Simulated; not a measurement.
# TiCo: energy against volume

The task, for TiCo: follow energy and moments against volume.

Program: an electronic-structure code. Level of theory: DFT PBEsol, scalar-relativistic, plane waves, PAW. These are calculated values, not measurements.

### Step 1. The system as given

Symmetry: R-3m, No. 166, trigonal system. Conventional cell: a = 2.840 Å, b = 2.840 Å, c = 11.179 Å, α = 90.00°, β = 90.00°, γ = 120.00°. Co (site symmetry -3m) has 6 Ti at 2.48 Å and 6 Co at 2.84 Å in its first shell of neighbours. Ti (site symmetry -3m) is surrounded by 6 Co at 2.48 Å and 6 Ti at 2.84 Å.

Coordinates:

```
Co Ti
1.0
     1.48202    1.48202    3.49011
     1.48202    3.49011    1.48202
     3.49011    1.48202    1.48202
Co Ti
1 1
Direct
  0.00000 0.00000 0.00000
  0.50000 0.50000 0.50000
```

It is the result of an earlier relaxation at this level (volume 13.01 Å³/atom; gap on the mesh: none (metal)).

The structure is invented: a known structure type filled with these elements, not a reported compound.

### Step 2. V/V0 = 1.06, start: large parallel starting moments

Input file input.yaml:

```yaml
crystal:
  lattice:
    - [1.5110856174, 1.5110856174, 3.5585632237]
    - [1.5110856174, 3.5585632237, 1.5110856174]
    - [3.5585632237, 1.5110856174, 1.5110856174]
  atoms:
    - { symbol: Co, position: [0.0, 0.0, 0.0], spin: 3.5 }
    - { symbol: Ti, position: [0.5, 0.5, 0.5] }
basis:
  ecutwfc: 420
kpoints:
  mp_grid: { grid: [18, 18, 18] }
hamiltonian:
  xc: pbesol
scf:
  occupations: { method: gaussian, width: 0.1 }
  lower_state_search: "off"
output:
  forces: true
  stress: true
  eigenvalues: true
  populations: true
magnetization:
  spin_polarized: true
```

Run with:

```bash
$ dft run input.yaml --threads 1 --pin off --max-ram 2560MiB --backend cpu --events-out ev --progress --plain --runs-dir out
```

The program printed, shortened:

```text
Warning: RAYON_NUM_THREADS=1 ignored (pool sized by the plan → 1); use --threads N
[...]
Pseudopotentials: kind: paw
Pseudopotential: Co, paw, valence charge 17, recommended cutoff 420 eV (normal), Co.paw
Pseudopotential: Ti, paw, valence charge 12, recommended cutoff 420 eV (normal), Ti.paw
Functional definition: PBEsol
[...]
Crystal: 2 atoms, lattice volume = 27.588 Å³
Basis set: ecut = 420 eV, 529 PW (Γ), FFT grids on a1−a3, a2−a3, a3, exchange–correlation on 40×40×60 points (8 copies of the dense FFT grid, shifted against one another)
Bands: 21, of which v1, the nominal top of the filled ones, is band 15 counted from 1 (14 counted from 0)
Symmetry: 12 space group operations
Space group: R-3m (ITA 166), of the structure as read, at distance tolerance 3.0e-5 Å
Magnetic group: BNS 166.97 (UNI 1327), of the structure as read, at distance tolerance 3.0e-5 Å
k-points: 580 of 5832
[...]
Starting moments: Σ|m| = 3.5 μB on 1 of 2 sites
[...]
SCF iter   1: F=—  HF=-7566.363401 eV  |F-HF|=—  |Δ(HF+E_count)|=         —  Δρ=1.78e-1 (↑1.39e-1 ↓1.78e-1)  dr2=2.76e0  dr2_m=5.97e0  M=1.165 μB ∫|m|=1.700 μB  β_m=0.30  ethr=3.10e-3  ⟨swp⟩=4.0  Hψ=89856  notcnv=0
[...]
spin=Collinear: Kerker preconditioning applied to the charge; magnetization (m = ρ↑ − ρ↓) channel mixes plain (no charge-response kernel on spin).
[...]
spin-set hold released at iteration 9 (site moments contracting): the magnetisation degrees of freedom join the quasi-Newton model from the next iteration; the mixer history was flushed
[...]
SCF iter  26: F=-7567.024117 eV  HF=-7567.024117 eV  |F-HF|=1.00e-11  |Δ(HF+E_count)|=  3.00e-11  Δρ=1.31e-7 (↑1.31e-7 ↓1.14e-7)  dr2=1.15e-11  dr2_m=2.43e-13  M=0.000 μB ∫|m|=0.000 μB  ethr=5.74e-12  ⟨swp⟩=1.3  Hψ=55704  notcnv=0
WARN: the starting moments were not kept: the SCF closed with an absolute magnetisation of 7.3e-7 μB, where they sum to 3.5 μB in size (1 site). That is at most 0.1 of that sum. Measured as dr2_m measures the in/out step, that magnetisation stands 1.5e-13 eV from none, at or under the [...]
SCF converged after 26 iterations
Magnetization: 0.0000 μB (14.5000 up, 14.5000 down)
Absolute magnetization: 0.0000 μB (∫|ρ↑−ρ↓|, with the PAW one-centre terms)
Spin contamination: 0.0000 ħ² per cell (⟨S²⟩ above its minimum at these occupations)
Per-site moments (μB) at R_I (Å): [(-1.5398612291870367e-7, 1.0438463243555498), (3.4144646335451723e-7, 1.0438463243555498)]
Free energy (F): -7567.024117 eV
[...]
E sigma→0 (E₀):  -7567.018574 eV
Entropy (-TS):   -0.011087 eV (-5.544 meV/atom)
Fermi energy:    15.569161 eV
[...]
--- Forces (eV/Å), atoms counted from 1 ---
  atom   1  Co    -0.00000000     0.00000000    -0.00000000
  atom   2  Ti     0.00000000     0.00000000    -0.00000000
[...]
--- Stress (GPa, compression-positive) ---
       -9.096932      -0.492279      -0.492279
       -0.492279      -9.096932      -0.492279
       -0.492279      -0.492279      -9.096932
  P = ⅓ Tr σ = -9.0969 GPa (-90.969 kbar)
--- Band table (eV; the first three rows and the last of 1160) ---
  k-point 0 ↑: bands = ["-78.8679", "-42.4881", "-42.1844", "-42.1844", "-41.0124", "-17.4203", "-17.0631", "-17.0631", "8.2644", "12.0077", "13.7898", "13.7898", "14.0536", "14.0536", "16.1850", "17.2044", "17.2044", "18.5053", "18.7429", "18.7429", "26.3443"]
[...]
--- Löwdin populations: 2 sites ---
  site symbol       q [e]    m [muB]
     0     Co     16.8416    -0.0000
     1     Ti     11.8228     0.0000
  spilling = 0.011573 (of n_electrons = 29.000000)
```

It took 2.9 min on 1 thread of AMD EPYC (Zen 3), shared host; peak memory 0.75 GiB.

This run gives -3783.5093 eV/atom at zero smearing, pressure -9.10 GPa and no gap on the mesh. The moments have vanished. The log warns that the starting moments were lost.

### Step 3. V/V0 = 1.12, start: large parallel starting moments

input.yaml: that of step 2 with these lines changed.

```diff
@@ -2,5 +2,5 @@
   lattice:
-    - [1.5110856174, 1.5110856174, 3.5585632237]
-    - [1.5110856174, 3.5585632237, 1.5110856174]
-    - [3.5585632237, 1.5110856174, 1.5110856174]
+    - [1.539075026, 1.539075026, 3.6244774769]
+    - [1.539075026, 3.6244774769, 1.539075026]
+    - [3.6244774769, 1.539075026, 1.539075026]
   atoms:
```

Run with:

```bash
$ dft run input.yaml --threads 1 --pin off --max-ram 2560MiB --backend cpu --events-out ev --progress --plain --runs-dir out
```

The program printed, shortened:

```text
Warning: RAYON_NUM_THREADS=1 ignored (pool sized by the plan → 1); use --threads N
[...]
[... 4 set-up lines as earlier in the session ...]
[...]
Crystal: 2 atoms, lattice volume = 29.149 Å³
Basis set: ecut = 420 eV, 547 PW (Γ), FFT grids on a1−a3, a2−a3, a3, exchange–correlation on 40×40×60 points (8 copies of the dense FFT grid, shifted against one another)
Bands: 21, of which v1, the nominal top of the filled ones, is band 15 counted from 1 (14 counted from 0)
[... 1 set-up line as earlier in the session ...]
Space group: R-3m (ITA 166), of the structure as read, at distance tolerance 3.1e-5 Å
Magnetic group: BNS 166.97 (UNI 1327), of the structure as read, at distance tolerance 3.1e-5 Å
k-points: 580 of 5832
[...]
Starting moments: Σ|m| = 3.5 μB on 1 of 2 sites
[...]
WARN: the net moment that the starting moments add up to was not kept: the SCF closed with a net magnetisation of 3.3e-1 μB in size, at most 0.1 of the 3.5 μB that the starting moments add up to as vectors. Its absolute magnetisation is 6.4e-1 μB, where they sum to 3.5 μB in size (1 [...]
SCF converged after 21 iterations
Magnetization: 0.3385 μB (14.6693 up, 14.3307 down)
Absolute magnetization: 0.6336 μB (∫|ρ↑−ρ↓|, with the PAW one-centre terms)
Spin contamination: 0.0346 ħ² per cell (⟨S²⟩ above its minimum at these occupations)
Per-site moments (μB) at R_I (Å): [(0.48349517172521445, 1.0631811925581545), (-0.09138870345696147, 1.0631811925581545)]
Free energy (F): -7566.902660 eV
[...]
E sigma→0 (E₀):  -7566.896609 eV
Entropy (-TS):   -0.012102 eV (-6.051 meV/atom)
Fermi energy:    14.570005 eV
[...]
--- Forces (eV/Å), atoms counted from 1 ---
  atom   1  Co     0.00000000    -0.00000000     0.00000000
  atom   2  Ti     0.00000000     0.00000000    -0.00000000
[...]
--- Stress (GPa, compression-positive) ---
      -15.219067      -0.547537      -0.547537
       -0.547537     -15.219067      -0.547537
       -0.547537      -0.547537     -15.219067
  P = ⅓ Tr σ = -15.2191 GPa (-152.191 kbar)
--- Band table (eV; the first three rows and the last of 1160) ---
[... band rows left out ...]
[...]
--- Löwdin populations: 2 sites ---
  site symbol       q [e]    m [muB]
     0     Co     16.8360     0.4818
     1     Ti     11.8139    -0.1254
  spilling = 0.012074 (of n_electrons = 29.000000)
```

It took 2.7 min on 1 thread of AMD EPYC (Zen 3), shared host; peak memory 0.76 GiB.

Result: -3783.4483 eV/atom at zero smearing, pressure -15.22 GPa and no gap on the mesh. Site moments in spheres: Co +0.48, Ti -0.09 μB; cell moment 0.34 μB. The log warns that the starting moments were lost.

### Step 4. V/V0 = 1.2, start: large parallel starting moments

input.yaml: that of step 3 with these lines changed.

```diff
@@ -2,5 +2,5 @@
   lattice:
-    - [1.539075026, 1.539075026, 3.6244774769]
-    - [1.539075026, 3.6244774769, 1.539075026]
-    - [3.6244774769, 1.539075026, 1.539075026]
+    - [1.5748802337, 1.5748802337, 3.7087977127]
+    - [1.5748802337, 3.7087977127, 1.5748802337]
+    - [3.7087977127, 1.5748802337, 1.5748802337]
   atoms:
```

Run with:

```bash
$ dft run input.yaml --threads 1 --pin off --max-ram 2560MiB --backend cpu --events-out ev --progress --plain --runs-dir out
```

The program printed, shortened:

```text
Warning: RAYON_NUM_THREADS=1 ignored (pool sized by the plan → 1); use --threads N
[...]
[... 4 set-up lines as earlier in the session ...]
[...]
Crystal: 2 atoms, lattice volume = 31.231 Å³
Basis set: ecut = 420 eV, 607 PW (Γ), FFT grids on a1−a3, a2−a3, a3, exchange–correlation on 48×48×60 points (8 copies of the dense FFT grid, shifted against one another)
Bands: 21, of which v1, the nominal top of the filled ones, is band 15 counted from 1 (14 counted from 0)
[... 2 set-up lines as earlier in the session ...]
Magnetic group: BNS 166.97 (UNI 1327), of the structure as read, at distance tolerance 3.1e-5 Å
k-points: 580 of 5832
[...]
Absolute magnetization: 1.0606 μB (∫|ρ↑−ρ↓|, with the PAW one-centre terms)
Spin contamination: 0.0775 ħ² per cell (⟨S²⟩ above its minimum at these occupations)
Per-site moments (μB) at R_I (Å): [(0.7887385603415981, 1.087915154746237), (-0.16669499425597772, 1.087915154746237)]
Free energy (F): -7566.665878 eV
[...]
E sigma→0 (E₀):  -7566.660257 eV
Entropy (-TS):   -0.011241 eV (-5.620 meV/atom)
Fermi energy:    13.389649 eV
[...]
--- Forces (eV/Å), atoms counted from 1 ---
  atom   1  Co    -0.00000000    -0.00000000     0.00000000
  atom   2  Ti    -0.00000000     0.00000000    -0.00000000
[...]
--- Stress (GPa, compression-positive) ---
      -20.759154      -0.693096      -0.693096
       -0.693096     -20.759154      -0.693096
       -0.693096      -0.693096     -20.759154
  P = ⅓ Tr σ = -20.7592 GPa (-207.592 kbar)
--- Band table (eV; the first three rows and the last of 1160) ---
[... band rows left out ...]
[...]
--- Löwdin populations: 2 sites ---
  site symbol       q [e]    m [muB]
     0     Co     16.8294     0.7861
     1     Ti     11.8060    -0.2266
  spilling = 0.012572 (of n_electrons = 29.000000)
```

Run time: 3.2 min. Hardware: 1 thread of AMD EPYC (Zen 3), shared host; peak memory 0.79 GiB.

This run gives -3783.3301 eV/atom at zero smearing, pressure -20.76 GPa and no gap on the mesh. Site moments in spheres: Co +0.79, Ti -0.17 μB; cell moment 0.53 μB.

(Continued in part 2 of 2.)
